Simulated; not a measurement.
# Li2In: a trial structure relaxed

The task: take a trial cell of Li2In to zero force and stress.

Program: an electronic-structure code. Level of theory: DFT PBE, scalar-relativistic, plane waves, PAW. These are calculated values, not measurements.

### 1 The structure to begin with

The structure is hexagonal, space group P6/mmm (No. 191). Conventional cell: a = 4.643 Å, b = 4.643 Å, c = 14.000 Å, α = 90.00°, β = 90.00°, γ = 120.00°. Li (site symmetry -6m2) has 3 Li at 2.68 Å and 3 In at 2.68 Å as nearest neighbours. Around In (site symmetry 6/mmm) lie 6 Li at 2.68 Å.

Coordinates:

```cif
data_structure
_symmetry_space_group_name_H-M 'P 1'
_symmetry_Int_Tables_number 1
_cell_length_a 4.6432
_cell_length_b 4.6432
_cell_length_c 14.0000
_cell_angle_alpha 90.000
_cell_angle_beta 90.000
_cell_angle_gamma 120.000
_cell_volume 261.39
loop_
_atom_site_label
_atom_site_type_symbol
_atom_site_fract_x
_atom_site_fract_y
_atom_site_fract_z
_atom_site_occupancy
Li1 Li 0.33333 0.66667 0.50000 1
Li2 Li 0.66667 0.33333 0.50000 1
In1 In 0.00000 0.00000 0.50000 1
```

The cell is invented: random sheet by layer group and Wyckoff sites. Lengths come from tabulated atomic sizes and are only a guess.

Only a and b are periodic; c spans vacuum, so the box's volume, pressure and space group aren't properties of the sheet.

### 2 A first look at the guess

Contents of input.yaml:

```yaml
crystal:
  lattice:
    - [4.643182, 0.0, 0.0]
    - [-2.321591, 4.021113, 0.0]
    - [0.0, 0.0, 14.0]
  atoms:
    - { symbol: Li, position: [0.33333333, 0.66666667, 0.5] }
    - { symbol: Li, position: [0.66666667, 0.33333333, 0.5] }
    - { symbol: In, position: [0.0, 0.0, 0.5] }
  periodic: [true, true, false]
basis:
  ecutwfc: 420
kpoints:
  mp_grid: { grid: [6, 6, 1] }
hamiltonian:
  xc: pbe
scf:
  occupations: { method: gaussian, width: 0.1 }
  lower_state_search: "off"
output:
  forces: true
  stress: true
  eigenvalues: true
```

Launch:

```console
$ dft run input.yaml --threads 1 --pin off --max-ram 2048MiB --backend cpu --events-out ev --progress --plain --runs-dir out
```

Standard output (excerpt; [...] marks lines left out):

```text
[...]
SCF converged after 7 iterations
Free energy (F): -6006.066745 eV
[...]
E sigma→0 (E₀):  -6006.060851 eV
Entropy (-TS):   -0.011787 eV (-3.929 meV/atom)
Fermi energy:    -3.768194 eV
[...]
--- Forces (eV/Å), atoms counted from 1 ---
  atom   1  Li     0.00000000     0.00000000     0.00000000
  atom   2  Li     0.00000000    -0.00000000    -0.00000000
  atom   3  In    -0.00000000     0.00000000     0.00000000
[...]
--- 2D stress c σ (N/m, compression-positive) ---
        2.657983      -0.000000       0.000000
       -0.000000       2.657983       0.000000
        0.000000       0.000000       0.000000
  P = ½ c Tr σ = 2.6580 N/m
--- Band table (eV; the first three rows and the last of 7) ---
  k-point 0: bands = ["-49.8847", "-49.8450", "-18.3124", "-18.2527", "-18.2527", "-18.2275", "-18.2275", "-9.5156", "-4.4792", "-1.9834 (-1.9834°)", "-1.9834 (-1.9834°)", "-0.8924", "-0.2330", "-0.2330"]
[...]
  ° read free of the cell's end (the report's vacuum.weakly_bound_levels)
```

Wall time 4.2 s (1 thread of AMD EPYC 7B13 (Zen 3), shared host); peak memory 0.54 GiB.

From the probe: largest force 0.00 eV/Å, gap on this mesh none (metal). A guess like this is first relaxed loosely on the coarse mesh.

### 3 A loose first relaxation

Changes to input.yaml since step 2:

```diff
@@ -23 +23,6 @@
   eigenvalues: true
+relax:
+  adjacent_minimum: "off"
+  f_tol: 0.04
+  max_steps: 70
+  cell: { stress_2d_tol: 0.16 }
```

Launch:

```console
$ dft run input.yaml --threads 1 --pin off --max-ram 2048MiB --backend cpu --events-out ev --progress --plain --runs-dir out
```

Standard output:

```text
Warning: crystal.periodic: the lattice vector that does not repeat stood 0.000° off the slab's normal, 14.000 Å along it as the deck builds it. The run solves the slab on a vector along the normal, 23.800 Å long, with every atom where it was (on the deck's vector they left 14.00 Å outside them, and the widest stretch free of ions among them is 0.00 Å). A fractional position that the run reports is one of the run's cell, which starts as this one, and not of the deck's: it goes into a deck with that cell's vectors. The slab on that cell runs as it stands in a deck that lists each atom with its symbol and moment, types crystal.periodic and leaves out crystal.checkpoint, crystal.saddle_side, crystal.structure_sha256, crystal.space_group, crystal.setting, crystal.reduce_to_primitive, crystal.supercell, crystal.defects and each atom's wyckoff. Where those keys changed the vectors of the plane, lay the indices of each lattice_plane and lattice_line anew on these rows. Along the normal they count this vector already. An outside_sphere can name other atoms there (type this run's as sites). In the order of the run's atom list the slab is: crystal.lattice: [[4.643182, 0.0, 0.0], [-2.321591, 4.021113, 0.0], [0.0, -0.0, 23.8]]; position: [0.33333333, 0.66666667, 0.29411764705882354]; position: [0.6666666699999999, 0.33333333, 0.29411764705882354]; position: [0.0, 0.0, 0.29411764705882354];
Warning: RAYON_NUM_THREADS=1 ignored (pool sized by the plan → 1); use --threads N
crystal.periodic: the lattice vector that does not repeat stood 0.000° off the slab's normal, 14.000 Å along it as the deck builds it. The run solves the slab on a vector along the normal, 23.800 Å long, with every atom where it was (on the deck's vector they left 14.00 Å outside them, and the widest stretch free of ions among them is 0.00 Å). A fractional position that the run reports is one of the run's cell, which starts as this one, and not of the deck's: it goes into a deck with that cell's vectors. The slab on that cell runs as it stands in a deck that lists each atom with its symbol and moment, types crystal.periodic and leaves out crystal.checkpoint, crystal.saddle_side, crystal.structure_sha256, crystal.space_group, crystal.setting, crystal.reduce_to_primitive, crystal.supercell, crystal.defects and each atom's wyckoff. Where those keys changed the vectors of the plane, lay the indices of each lattice_plane and lattice_line anew on these rows. Along the normal they count this vector already. An outside_sphere can name other atoms there (type this run's as sites). In the order of the run's atom list the slab is: crystal.lattice: [[4.643182, 0.0, 0.0], [-2.321591, 4.021113, 0.0], [0.0, -0.0, 23.8]]; position: [0.33333333, 0.66666667, 0.29411764705882354]; position: [0.6666666699999999, 0.33333333, 0.29411764705882354]; position: [0.0, 0.0, 0.29411764705882354];
Engine: dft, x86_64-unknown-linux-gnu
Pseudopotentials: kind: paw
Pseudopotential: Li, paw, valence charge 3, recommended cutoff 420 eV (normal), Li.paw
Pseudopotential: In, paw, valence charge 13, recommended cutoff 420 eV (normal), In.paw
Functional definition: PBE
  parameter kappa = 0.804
  parameter beta = 0.06672455060314922
  exchange = pbe_x(kappa = kappa, mu = beta*pi^2/3)
  correlation = pbe_c(beta = beta)
Crystal: 3 atoms, lattice volume = 444.364 Å³
Basis set: ecut = 420 eV, 8713 PW (Γ), exchange–correlation on 64×64×320 points (8 copies of the dense FFT grid, shifted against one another)
Bands: 14, of which v1, the nominal top of the filled ones, is band 10 counted from 1 (9 counted from 0)
Symmetry: 24 space group operations
Space group: P6/mmm (ITA 191), of the structure as read, at distance tolerance 7.6e-5 Å
k-points: 7 of 36
Non-local potential: Li, projectors of the file, l = 0: 3, l = 1: 2, l = 2: 1
Non-local potential: In, projectors of the file, l = 0: 2, l = 1: 2, l = 2: 2, l = 3: 2
PAW form: soft (Blöchl's): semilocal exchange-correlation on the pseudo side does not see the compensation charge
PAW one-centre angular grid: Li, 110 points (default); XC on 64 Gauss nodes
PAW one-centre angular grid: In, 590 points (default); XC on 64 Gauss nodes
Initial density: superposition of atomic densities (neutral atoms: chi_scale 0, normalization atom), corrected by the library's trained network
Initial wavefunctions: pseudopotential atomic-orbital guess
Functional: x = pbe(κ = 0.804, μ = 0.2195149727645171), c = pbe(β = 0.06672455060314922)
SCF iter   1: F=—  HF=-6006.068267 eV  |F-HF|=—  |Δ(HF+E_count)|=         —  Δρ=1.01e-3  dr2=1.22e-2  ethr=1.77e-3  ⟨swp⟩=12.7  Hψ=797  notcnv=0
preconditioner: auto → LDOS  [insulator: Δε(μ)=0.162 eV  Ē_g=13.342 eV  σ=0.100 eV  W_gap=0.74  n_scr=30 (ndim 8)  ℏωp=6.8 eV  f_vac=0.774  D(μ)=2.18/eV (n_scr^D=6)  ε∞_Penn≈1.3  β→1.0]
SCF iter   2: F=—  HF=-6006.066501 eV  |F-HF|=—  |Δ(HF+E_count)|=   1.77e-3  Δρ=5.55e-4  dr2=2.67e-3  ethr=6.42e-5  ⟨swp⟩=2.4  Hψ=228  notcnv=0  defer=1
SCF iter   3: F=—  HF=-6006.066936 eV  |F-HF|=—  |Δ(HF+E_count)|=   4.35e-4  Δρ=4.76e-4  dr2=8.49e-4  ethr=1.41e-5  ⟨swp⟩=2.4  Hψ=191  notcnv=0  defer=1
SCF iter   4: F=—  HF=-6006.066711 eV  |F-HF|=—  |Δ(HF+E_count)|=   2.25e-4  Δρ=1.13e-4  dr2=7.12e-5  ethr=4.47e-6  ⟨swp⟩=2.7  Hψ=165  notcnv=0  defer=1
SCF iter   5: F=—  HF=-6006.066741 eV  |F-HF|=—  |Δ(HF+E_count)|=   3.03e-5  Δρ=1.60e-5  dr2=2.14e-6  ethr=3.75e-7  ⟨swp⟩=2.4  Hψ=166  notcnv=0  defer=1
SCF iter   6: F=—  HF=-6006.066745 eV  |F-HF|=—  |Δ(HF+E_count)|=   3.27e-6  Δρ=4.74e-6  dr2=1.95e-7  ethr=1.13e-8  ⟨swp⟩=2.9  Hψ=156  notcnv=0  defer=1
iter 7 did not close the SCF: its close was put off until two iterations running show no level that it waits for move by more than its bar (scf_convergence_deferred on its scf_iter line)
SCF iter   7: F=-6006.066745 eV  HF=-6006.066745 eV  |F-HF|=1.89e-8  |Δ(HF+E_count)|=   7.99e-8  Δρ=7.95e-7  dr2=8.13e-9  ethr=5.26e-10  ⟨swp⟩=14.0  Hψ=611  notcnv=0
SCF iter   8: F=-6006.066745 eV  HF=-6006.066745 eV  |F-HF|=4.64e-10  |Δ(HF+E_count)|=   2.17e-8  Δρ=2.93e-7  dr2=7.03e-10  ethr=4.28e-11  ⟨swp⟩=2.4  Hψ=328  notcnv=0
SCF 1 converged in 8 iterations: F = -6006.066745 eV  dr2 = 7.03e-10
relax step   1: F+E_penalty+E_count = -6006.06674487 eV  Δ(F+E_penalty+E_count) = +0.000e0 eV  max|allowed force component| = 7.401e-17 eV/Å  Δτ_max = 0.0000 Å  P = +2.658 N/m  Ω = 444.364 Å³  fix = [c, alpha, beta]  reactions: c +0.000 N/m  (8 SCF iters, dr2 threshold 1.00e-7 eV, accepted)
Crystal: 3 atoms, lattice volume = 479.572 Å³
Basis set: ecut = 420 eV, 9235 PW (Γ), exchange–correlation on 64×64×320 points (8 copies of the dense FFT grid, shifted against one another)
Initial density: handed on by an earlier stage of this run
Initial wavefunctions: those handed on with the density
iter 1 solved again at ethr=1.07e-4 eV; its pass at ethr=3.10e-3 eV (dr2=2.03e-2 eV) is discarded
SCF iter   1: F=—  HF=-6006.246046 eV  |F-HF|=—  |Δ(HF+E_count)|=         —  Δρ=1.19e-3  dr2=2.05e-2  ethr=1.07e-4  ⟨swp⟩=2.0  Hψ=830  notcnv=0
preconditioner: auto → LDOS  [insulator: Δε(μ)=0.136 eV  Ē_g=5.240 eV  σ=0.100 eV  W_gap=0.66  n_scr=30 (ndim 8)  ℏωp=3.8 eV  f_vac=0.778  D(μ)=2.66/eV (n_scr^D=6)  ε∞_Penn≈1.5  β→1.0]
SCF iter   2: F=—  HF=-6006.239208 eV  |F-HF|=—  |Δ(HF+E_count)|=   6.84e-3  Δρ=7.30e-4  dr2=3.43e-3  ethr=1.07e-4  ⟨swp⟩=2.3  Hψ=167  notcnv=0
SCF iter   3: F=—  HF=-6006.239938 eV  |F-HF|=—  |Δ(HF+E_count)|=   7.30e-4  Δρ=6.38e-4  dr2=1.99e-3  ethr=1.81e-5  ⟨swp⟩=2.1  Hψ=161  notcnv=0
SCF iter   4: F=—  HF=-6006.239181 eV  |F-HF|=—  |Δ(HF+E_count)|=   7.57e-4  Δρ=1.01e-4  dr2=7.79e-5  ethr=1.05e-5  ⟨swp⟩=2.1  Hψ=149  notcnv=0
SCF iter   5: F=—  HF=-6006.239240 eV  |F-HF|=—  |Δ(HF+E_count)|=   5.86e-5  Δρ=2.78e-5  dr2=6.58e-6  ethr=4.10e-7  ⟨swp⟩=3.1  Hψ=188  notcnv=0
iter 6 did not close the SCF: its close was put off until two iterations running show no level that it waits for move by more than its bar (scf_convergence_deferred on its scf_iter line)
SCF iter   6: F=-6006.239241 eV  HF=-6006.239241 eV  |F-HF|=9.57e-8  |Δ(HF+E_count)|=   1.36e-6  Δρ=5.89e-6  dr2=2.83e-7  ethr=1.58e-9  ⟨swp⟩=9.9  Hψ=668  notcnv=0
SCF iter   7: F=-6006.239242 eV  HF=-6006.239241 eV  |F-HF|=3.34e-8  |Δ(HF+E_count)|=   1.23e-7  Δρ=1.19e-6  dr2=1.01e-8  ethr=1.49e-9  ⟨swp⟩=3.7  Hψ=398  notcnv=0
SCF 2 converged in 7 iterations: F = -6006.239242 eV  dr2 = 1.01e-8
relax step   2: F+E_penalty+E_count = -6006.23924152 eV  Δ(F+E_penalty+E_count) = -1.725e-1 eV  max|allowed force component| = 1.850e-16 eV/Å  Δτ_max = 0.0000 Å  P = +1.182 N/m  Ω = 479.572 Å³  energy of the carried Pulay correction = -4.756e-4 eV  fix = [c, alpha, beta]  reactions: c +0.000 N/m  (7 SCF iters, dr2 threshold 3.00e-7 eV, accepted)
Crystal: 3 atoms, lattice volume = 510.862 Å³
Basis set: ecut = 420 eV, 9961 PW (Γ), exchange–correlation on 64×64×320 points (8 copies of the dense FFT grid, shifted against one another)
iter 1 solved again at ethr=7.27e-5 eV; its pass at ethr=3.10e-3 eV (dr2=1.38e-2 eV) is discarded
SCF iter   1: F=—  HF=-6006.300487 eV  |F-HF|=—  |Δ(HF+E_count)|=         —  Δρ=9.21e-4  dr2=1.41e-2  ethr=7.27e-5  ⟨swp⟩=2.0  Hψ=819  notcnv=0
preconditioner: auto → LDOS  [insulator: Δε(μ)=0.120 eV  Ē_g=5.079 eV  σ=0.100 eV  W_gap=0.60  n_scr=40 (ndim 8)  ℏωp=3.7 eV  f_vac=0.775  D(μ)=2.40/eV (n_scr^D=6)  ε∞_Penn≈1.5  β→1.0]
SCF iter   2: F=—  HF=-6006.295333 eV  |F-HF|=—  |Δ(HF+E_count)|=   5.15e-3  Δρ=5.73e-4  dr2=2.53e-3  ethr=7.27e-5  ⟨swp⟩=2.9  Hψ=152  notcnv=0
SCF iter   3: F=—  HF=-6006.295700 eV  |F-HF|=—  |Δ(HF+E_count)|=   3.67e-4  Δρ=5.48e-4  dr2=1.53e-3  ethr=1.33e-5  ⟨swp⟩=2.0  Hψ=151  notcnv=0
SCF iter   4: F=—  HF=-6006.295105 eV  |F-HF|=—  |Δ(HF+E_count)|=   5.95e-4  Δρ=8.77e-5  dr2=4.89e-5  ethr=8.03e-6  ⟨swp⟩=2.0  Hψ=150  notcnv=0
SCF iter   5: F=—  HF=-6006.295200 eV  |F-HF|=—  |Δ(HF+E_count)|=   9.50e-5  Δρ=2.58e-5  dr2=6.76e-6  ethr=2.57e-7  ⟨swp⟩=3.0  Hψ=168  notcnv=0
SCF iter   6: F=—  HF=-6006.295200 eV  |F-HF|=—  |Δ(HF+E_count)|=   6.49e-7  Δρ=7.86e-6  dr2=5.18e-7  ethr=3.56e-8  ⟨swp⟩=2.7  Hψ=158  notcnv=0
SCF iter   7: F=-6006.295200 eV  HF=-6006.295200 eV  |F-HF|=2.00e-8  |Δ(HF+E_count)|=   2.68e-7  Δρ=1.24e-6  dr2=8.69e-9  ethr=1.58e-9  ⟨swp⟩=9.9  Hψ=576  notcnv=0
SCF 3 converged in 7 iterations: F = -6006.295200 eV  dr2 = 8.69e-9
relax step   3: F+E_penalty+E_count = -6006.29519988 eV  Δ(F+E_penalty+E_count) = -5.596e-2 eV  max|allowed force component| = 2.591e-16 eV/Å  Δτ_max = 0.0000 Å  P = +0.238 N/m  Ω = 510.862 Å³  energy of the carried Pulay correction = -8.519e-4 eV  fix = [c, alpha, beta]  reactions: c +0.000 N/m  (7 SCF iters, dr2 threshold 3.00e-7 eV, accepted)
Crystal: 3 atoms, lattice volume = 519.233 Å³
Basis set: ecut = 420 eV, 10213 PW (Γ), exchange–correlation on 64×64×320 points (8 copies of the dense FFT grid, shifted against one another)
iter 1 solved again at ethr=4.73e-6 eV; its pass at ethr=3.10e-3 eV (dr2=8.99e-4 eV) is discarded
SCF iter   1: F=—  HF=-6006.298330 eV  |F-HF|=—  |Δ(HF+E_count)|=         —  Δρ=2.30e-4  dr2=9.26e-4  ethr=4.73e-6  ⟨swp⟩=2.1  Hψ=770  notcnv=0
preconditioner: auto → LDOS  [insulator: Δε(μ)=0.114 eV  Ē_g=5.064 eV  σ=0.100 eV  W_gap=0.58  n_scr=40 (ndim 8)  ℏωp=3.6 eV  f_vac=0.771  D(μ)=2.29/eV (n_scr^D=6)  ε∞_Penn≈1.5  β→1.0]
SCF iter   2: F=—  HF=-6006.297949 eV  |F-HF|=—  |Δ(HF+E_count)|=   3.80e-4  Δρ=1.40e-4  dr2=1.37e-4  ethr=4.73e-6  ⟨swp⟩=2.6  Hψ=147  notcnv=0
SCF iter   3: F=—  HF=-6006.298055 eV  |F-HF|=—  |Δ(HF+E_count)|=   1.06e-4  Δρ=1.34e-4  dr2=9.14e-5  ethr=7.22e-7  ⟨swp⟩=2.1  Hψ=151  notcnv=0
SCF iter   4: F=—  HF=-6006.298021 eV  |F-HF|=—  |Δ(HF+E_count)|=   3.44e-5  Δρ=2.43e-5  dr2=3.60e-6  ethr=4.81e-7  ⟨swp⟩=2.0  Hψ=150  notcnv=0
SCF iter   5: F=—  HF=-6006.298025 eV  |F-HF|=—  |Δ(HF+E_count)|=   3.84e-6  Δρ=6.36e-6  dr2=4.08e-7  ethr=1.89e-8  ⟨swp⟩=3.1  Hψ=169  notcnv=0
SCF iter   6: F=-6006.298025 eV  HF=-6006.298025 eV  |F-HF|=2.82e-8  |Δ(HF+E_count)|=   6.19e-8  Δρ=1.14e-6  dr2=7.37e-9  ethr=7.45e-10  ⟨swp⟩=9.1  Hψ=560  notcnv=0
SCF 4 converged in 6 iterations: F = -6006.298025 eV  dr2 = 7.37e-9
relax step   4: F+E_penalty+E_count = -6006.29802482 eV  Δ(F+E_penalty+E_count) = -2.825e-3 eV  max|allowed force component| = 1.079e-16 eV/Å  Δτ_max = 0.0000 Å  P = +0.031 N/m  Ω = 519.233 Å³  energy of the carried Pulay correction = -9.461e-4 eV  fix = [c, alpha, beta]  reactions: c +0.000 N/m  (6 SCF iters, dr2 threshold 1.41e-7 eV, accepted)
Basis set: ecut = 420 eV, 10213 PW (Γ), exchange–correlation on 72×72×320 points (8 copies of the dense FFT grid, shifted against one another)
Initial wavefunctions: pseudopotential atomic-orbital guess (no wavefunctions were taken with the density)
iter 1 solved again at ethr=2.83e-6 eV; its pass at ethr=3.10e-3 eV (dr2=5.38e-4 eV) is discarded
SCF iter   1: F=—  HF=-6006.295084 eV  |F-HF|=—  |Δ(HF+E_count)|=         —  Δρ=1.34e-4  dr2=4.22e-6  ethr=2.83e-6  ⟨swp⟩=3.7  Hψ=1050  notcnv=0
eigensolver tolerance schedule: the retry pair's looser diagonalisation over-reported the residual by 126.36 of it (diagonalisation noise at 0.13 of the residual, at the tolerance the schedule requests for it); recorded, not acted on — ethr = c·dr2/N_el stays at c = 1.0e-1
preconditioner: auto → LDOS  [insulator: Δε(μ)=0.115 eV  Ē_g=5.067 eV  σ=0.100 eV  W_gap=0.58  n_scr=40 (ndim 8)  ℏωp=3.6 eV  f_vac=0.769  D(μ)=2.29/eV (n_scr^D=6)  ε∞_Penn≈1.5  β→1.0]
SCF iter   2: F=—  HF=-6006.298780 eV  |F-HF|=—  |Δ(HF+E_count)|=   3.70e-3  Δρ=1.71e-5  dr2=1.79e-6  ethr=2.22e-8  ⟨swp⟩=3.1  Hψ=208  notcnv=0
SCF iter   3: F=—  HF=-6006.298753 eV  |F-HF|=—  |Δ(HF+E_count)|=   2.69e-5  Δρ=6.92e-6  dr2=1.65e-7  ethr=9.41e-9  ⟨swp⟩=2.3  Hψ=156  notcnv=0
SCF iter   4: F=—  HF=-6006.298766 eV  |F-HF|=—  |Δ(HF+E_count)|=   1.31e-5  Δρ=2.60e-6  dr2=2.94e-8  ethr=8.66e-10  ⟨swp⟩=3.1  Hψ=185  notcnv=0
SCF iter   5: F=—  HF=-6006.298766 eV  |F-HF|=—  |Δ(HF+E_count)|=   4.88e-7  Δρ=4.41e-7  dr2=1.94e-9  ethr=1.55e-10  ⟨swp⟩=2.4  Hψ=162  notcnv=0
SCF iter   6: F=-6006.298767 eV  HF=-6006.298767 eV  |F-HF|=6.38e-10  |Δ(HF+E_count)|=   3.67e-8  Δρ=1.21e-7  dr2=1.14e-10  ethr=1.62e-12  ⟨swp⟩=11.3  Hψ=552  notcnv=0
the search or the solves at the SCF's close seem to have found levels that the self-consistency loop had missed (the run counts 1). By its estimate they hold under 1e-12 electrons; where the run keeps them, the occupations were computed again with them
SCF 5 converged in 6 iterations: F = -6006.298767 eV  dr2 = 1.14e-10
relax step   5: F+E_penalty+E_count = -6006.29876651 eV  Δ(F+E_penalty+E_count) = -7.417e-4 eV  max|allowed force component| = 1.172e-16 eV/Å  Δτ_max = 0.0000 Å  P = +0.034 N/m  Ω = 519.233 Å³  fix = [c, alpha, beta]  reactions: c +0.000 N/m  stress off target by 3.40e-2 N/m on what of the cell is left free  SCF on the basis re-selected at this cell (its energy is not comparable with the rows above)  (6 SCF iters)
basis re-selected at this cell: Δ(F+E_penalty+E_count) = -7.417e-4 eV, ΔP = +0.003 N/m vs the last step (what re-selecting the basis moved, of the pressure what is left beyond the Pulay correction that the steps carried, after the strain that the cell walked since its last selection, with what the two solves' SCF thresholds leave and, on support functions, any second-order correction that the steps lacked; it is no measure of the basis error at this ecutwfc). The dense FFT grid was sized anew with the basis: this SCF ran on 36×36×160 points, the steps before it on 32×32×160, so part of this shift can come from that change (see relax.cell in the input reference). This SCF's stress stands 3.40e-2 N/m from its target on what of the cell is left free (relax.cell.stress_2d_tol is 1.60e-1 N/m) and its largest allowed force component is 1.17e-16 eV/Å (relax.f_tol is 4.00e-2 eV/Å): within both
SCF converged after 6 iterations
Free energy (F): -6006.298767 eV
Harris-Foulkes:  -6006.298767 eV  (|F-HF|=6.38e-10)
Internal energy: -6006.287290 eV  (E = F + TS)
E sigma→0 (E₀):  -6006.293028 eV
Entropy (-TS):   -0.011476 eV (-3.825 meV/atom)
Fermi energy:    -3.640984 eV
--- Per-component energies (eV) ---
  E_band       = -412.477566
  E_kinetic    = 283.562428
  E_local      = -9650.506340  (includes V_loc(G=0)·N_el)
  E_nonlocal   = 298.958552
  E_hartree    = 4551.921290
  E_xc         = -235.100260
  E_vxc        = -124.427329  (∫ρ·V_xc dr)
  E_paw        = -4193.846312  (= ΣΔE_a)
  E_vpaw       = -323.906964  (= ΣTr[D̂ρ^β])
  E_aug_tail   = 0.000059  (compensation charges beyond the density's cutoff)
  E_ewald      = 2938.723291
  E_smearing   = -0.011476  (= −TS)
  E_closure    = 0.000000  (closes the sum)
  Σ components = -6006.298767   (vs F -6006.298767, Δ=0.00e0)
--- Forces (eV/Å), atoms counted from 1 ---
  atom   1  Li     0.00000000    -0.00000000    -0.00000000
  atom   2  Li    -0.00000000     0.00000000     0.00000000
  atom   3  In     0.00000000    -0.00000000     0.00000000
  max |Σ_I F_I| component: 9.25e-18 eV/Å
--- 2D stress c σ (N/m, compression-positive) ---
        0.034023      -0.000000       0.000000
       -0.000000       0.034023       0.000000
        0.000000       0.000000       0.000000
  P = ½ c Tr σ = 0.0340 N/m
--- Band table (eV; the first three rows and the last of 7) ---
  k-point 0: bands = ["-50.1397", "-50.1229", "-18.2091", "-18.1530", "-18.1530", "-18.0682", "-18.0682", "-9.0996", "-4.0476", "-2.2567", "-2.2567", "-0.9646", "-0.5595", "-0.5595"]
  k-point 1: bands = ["-50.1387", "-50.1239", "-18.2086", "-18.1538", "-18.1532", "-18.0667", "-18.0654", "-8.9872", "-3.8331", "-3.3917", "-2.8450", "-0.7389 (-0.7396°)", "-0.1619", "0.0970"]
  k-point 2: bands = ["-50.1361", "-50.1265", "-18.2075", "-18.1555", "-18.1536", "-18.0638", "-18.0597", "-8.7168", "-4.6620", "-3.4797", "-3.2227", "-0.5239 (-0.5239°)", "-0.2899", "0.2808"]
  k-point 6: bands = ["-50.1313", "-50.1313", "-18.2066", "-18.1553", "-18.1553", "-18.0586", "-18.0586", "-8.4615", "-4.7830", "-4.7830", "-2.3088", "-0.6345", "-0.6345", "1.4576"]
  ° read free of the cell's end (the report's vacuum.weakly_bound_levels)
--- Relaxed structure (4 steps of the walk, 4 accepted, 1 SCFs on fresh bases) ---
  F+E_penalty+E_count = -6006.29876651 eV   max|allowed force component| = 1.172e-16 eV/Å   (the final SCF, on the basis selected at the relaxed cell)
  cell:  # Å, volume = 519.2328 Å³
    - [5.019116571259144, 0.0, -1.6795453710255153e-80]
    - [-2.509558285629572, 4.346682455265868, -1.4869093381422787e-80]
    - [-8.609006204284454e-80, -1.377106991598089e-79, 23.8]
  atoms:
    - { symbol: Li, position: [0.33333333333333326, 0.6666666666666666, 0.2941176470588235] }
    - { symbol: Li, position: [0.6666666666666666, 0.3333333333333333, 0.2941176470588235] }
    - { symbol: In, position: [2.7293582758504087e-34, 8.4083107720641e-34, 0.2941176470588235] }
```

Wall time 16 s (1 thread of AMD EPYC 7B13 (Zen 3), shared host); peak memory 0.63 GiB.

Relaxation path:

| step | energy from step 1 (eV/cell) | largest force component (eV/Å) | area (Å²) |
| --- | --- | --- | --- |
| 1 | 0.0000 | 0.0000 | 18.671 |
| 2 | -0.1725 | 0.0000 | 20.150 |
| 3 | -0.2285 | 0.0000 | 21.465 |
| 4 | -0.2313 | 0.0000 | 21.817 |
| 5 | -0.2320 | 0.0000 | 21.817 |

Step 1 is the start. The plane-wave basis is chosen anew at step 5, where the geometry repeats and the energy can jump. The program itself set the box along c to 23.8 Å, to cut off the images.

|  | before | after |
| --- | --- | --- |
| a (Å) | 4.643 | 5.019 |
| b (Å) | 4.643 | 5.019 |
| γ (°) | 120.0 | 120.0 |
| area (Å²/atom) | 6.22 | 7.27 |
| thickness between outermost nuclei (Å) | 0.00 | 0.00 |
| shortest distance (Å) | 2.681 | 2.898 |
| layer group | p6/mmm (No. 80) | p6/mmm (No. 80) |

[end of part 1 of 2]
